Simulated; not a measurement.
# BeGaC2: what a guessed cell relaxes into

The task: take a trial cell of BeGaC2 to zero force and stress.

Method: DFT PBE, scalar-relativistic, plane waves, PAW.

## Step 1: The system as given

The structure is hexagonal, space group P6_3mc (No. 186). The conventional cell has a = 3.046 Å, b = 3.046 Å, c = 10.482 Å, α = 90.00°, β = 90.00°, γ = 120.00°. Be (site symmetry 3m) is surrounded by 4 C at 1.75 to 1.84 Å. Around Ga (site symmetry 3m) lie 4 C at 2.00 Å. Around C (site symmetry 3m) lie 1 Be at 1.75 Å and 3 Ga at 2.00 Å. C (site symmetry 3m) is surrounded by 3 Be at 1.84 Å and 1 Ga at 2.00 Å.

Coordinates:

```
CELL_PARAMETERS angstrom
3.04614 0.00000 0.00000
-1.52307 2.63804 0.00000
0.00000 0.00000 10.48248
ATOMIC_POSITIONS crystal
Be 0.66667 0.33333 0.16717
Be 0.33333 0.66667 0.66717
Ga 0.00000 0.00000 0.41000
Ga 0.00000 0.00000 0.91000
C 0.66667 0.33333 0.00000
C 0.00000 0.00000 0.21961
C 0.33333 0.66667 0.50000
C 0.00000 0.00000 0.71961
```

A structure generator made this guess: close-packed anion layers stacked ABCB|A, with sites between them filled layer by layer (P6_3mc, No. 186). Lengths come from tabulated atomic sizes and are only a guess.

## Step 2: A first look at the guess

input.yaml

```yaml
crystal:
  lattice:
    - [3.04614473, 0.0, 0.0]
    - [-1.52307236, 2.63803872, 0.0]
    - [0.0, 0.0, 10.482476]
  atoms:
    - { symbol: Be, position: [0.66666667, 0.33333333, 0.16717088] }
    - { symbol: Be, position: [0.33333333, 0.66666667, 0.66717088] }
    - { symbol: Ga, position: [0.0, 0.0, 0.41000167] }
    - { symbol: Ga, position: [0.0, 0.0, 0.91000167] }
    - { symbol: C, position: [0.66666667, 0.33333333, 0.0] }
    - { symbol: C, position: [0.0, 0.0, 0.21961261] }
    - { symbol: C, position: [0.33333333, 0.66666667, 0.5] }
    - { symbol: C, position: [0.0, 0.0, 0.71961261] }
basis:
  ecutwfc: 420
kpoints:
  mp_grid: { grid: [6, 6, 2] }
hamiltonian:
  xc: pbe
scf:
  occupations: { method: gaussian, width: 0.1 }
  lower_state_search: "off"
output:
  forces: true
  stress: true
  eigenvalues: true
```

The run is started by

```console
> dft run input.yaml --threads 1 --pin off --max-ram 2560MiB --backend cpu --events-out ev --progress --plain --runs-dir out
```

Standard output (excerpt; [...] marks lines left out):

```text
Warning: RAYON_NUM_THREADS=1 ignored (pool sized by the plan → 1); use --threads N
[...]
Pseudopotentials: kind: paw
Pseudopotential: Be, paw, valence charge 2, recommended cutoff 420 eV (normal), Be.paw
Pseudopotential: Ga, paw, valence charge 13, recommended cutoff 420 eV (normal), Ga.paw
Pseudopotential: C, paw, valence charge 4, recommended cutoff 420 eV (normal), C.paw
Functional definition: PBE
[...]
Crystal: 8 atoms, lattice volume = 84.236 Å³
Basis set: ecut = 420 eV, 1655 PW (Γ), exchange–correlation on 48×48×144 points (8 copies of the dense FFT grid, shifted against one another)
Bands: 31, of which v1, the nominal top of the filled ones, is band 23 counted from 1 (22 counted from 0)
Symmetry: 12 space group operations
[...]
Entropy (-TS):   -0.053923 eV (-6.740 meV/atom)
Fermi energy:    7.362558 eV
[...]
--- Forces (eV/Å), atoms counted from 1 ---
  atom   1  Be     0.00000000    -0.00000000    -0.09862992
  atom   2  Be    -0.00000000     0.00000000    -0.09862992
  atom   3  Ga     0.00000000    -0.00000000    -0.01788218
  atom   4  Ga    -0.00000000     0.00000000    -0.01788218
  atom   5  C      0.00000000    -0.00000000    -0.02380283
  atom   6  C      0.00000000     0.00000000     0.14030516
  atom   7  C     -0.00000000     0.00000000    -0.02380283
  atom   8  C     -0.00000000    -0.00000000     0.14030516
[...]
--- Stress (GPa, compression-positive) ---
        7.324341      -0.000000       0.000000
       -0.000000       7.324341      -0.000000
        0.000000       0.000000       3.478201
  P = ⅓ Tr σ = 6.0423 GPa (60.423 kbar)
--- Band table (eV; the first three rows and the last of 14) ---
[...]
```

It took 2.8 s on 1 thread of Arm Neoverse V2, shared host; peak memory 0.31 GiB.

The probe gives pressure 6.0 GPa, largest force 0.14 eV/Å, gap on this mesh none (metal). A guess like this is first relaxed loosely on the coarse mesh.

## Step 3: Spin check on a coarse mesh

input.yaml, as its differences from that of step 2:

```diff
@@ -10,6 +10,6 @@
     - { symbol: Ga, position: [0.0, 0.0, 0.91000167] }
-    - { symbol: C, position: [0.66666667, 0.33333333, 0.0] }
-    - { symbol: C, position: [0.0, 0.0, 0.21961261] }
-    - { symbol: C, position: [0.33333333, 0.66666667, 0.5] }
-    - { symbol: C, position: [0.0, 0.0, 0.71961261] }
+    - { symbol: C, position: [0.66666667, 0.33333333, 0.0], spin: 1.0 }
+    - { symbol: C, position: [0.0, 0.0, 0.21961261], spin: 1.0 }
+    - { symbol: C, position: [0.33333333, 0.66666667, 0.5], spin: 1.0 }
+    - { symbol: C, position: [0.0, 0.0, 0.71961261], spin: 1.0 }
 basis:
@@ -27 +27,4 @@
   eigenvalues: true
+  populations: true
+magnetization:
+  spin_polarized: true
```

The run is started by

```console
> dft run input.yaml --threads 1 --pin off --max-ram 2560MiB --backend cpu --events-out ev --progress --plain --runs-dir out
```

Standard output (excerpt; [...] marks lines left out):

```text
[...]
SCF converged after 18 iterations
Magnetization: 1.5743 μB (23.7871 up, 22.2129 down)
Absolute magnetization: 1.5753 μB (∫|ρ↑−ρ↓|, with the PAW one-centre terms)
Spin contamination: 0.0072 ħ² per cell (⟨S²⟩ above its minimum at these occupations)
[...]
Free energy (F): -8744.638601 eV
[...]
E sigma→0 (E₀):  -8744.628736 eV
Entropy (-TS):   -0.019730 eV (-2.466 meV/atom)
Fermi energy:    7.344550 eV
[...]
  P = ⅓ Tr σ = 6.1710 GPa (61.710 kbar)
--- Band table (eV; the first three rows and the last of 28) ---
[...]
--- Löwdin populations: 8 sites ---
  site symbol       q [e]    m [muB]
     0     Be      0.4778    -0.0011
     1     Be      0.4778    -0.0011
     2     Ga     12.4640     0.0330
     3     Ga     12.4640     0.0330
     4      C      4.7258     0.2510
     5      C      5.0752     0.4831
     6      C      4.7258     0.2510
     7      C      5.0752     0.4831
  spilling = 0.011183 (of n_electrons = 46.000000)
```

Run time: 12 s. Hardware: 1 thread of Arm Neoverse V2, shared host; peak memory 0.34 GiB.

Per atom:

```tsv
atom	moment in the atom's sphere (μB)	Löwdin electrons
Be1	0.03	0.48
Be2	0.03	0.48
Ga3	0.03	12.46
Ga4	0.03	12.46
C5	0.14	4.73
C6	0.26	5.08
C7	0.14	4.73
C8	0.26	5.08
```

The Löwdin counts miss 0.51 of the 46 electrons, which the atomic orbitals do not span, so they are no charges.

The same cell is solved with trial moments on C. The largest site moment that stays is 0.26 μB and the cell's total 1.57 μB. The workflow keeps spin only above 0.25 μB on a site, so spin is kept from here on.

(Part 1 of 3 ends here.)
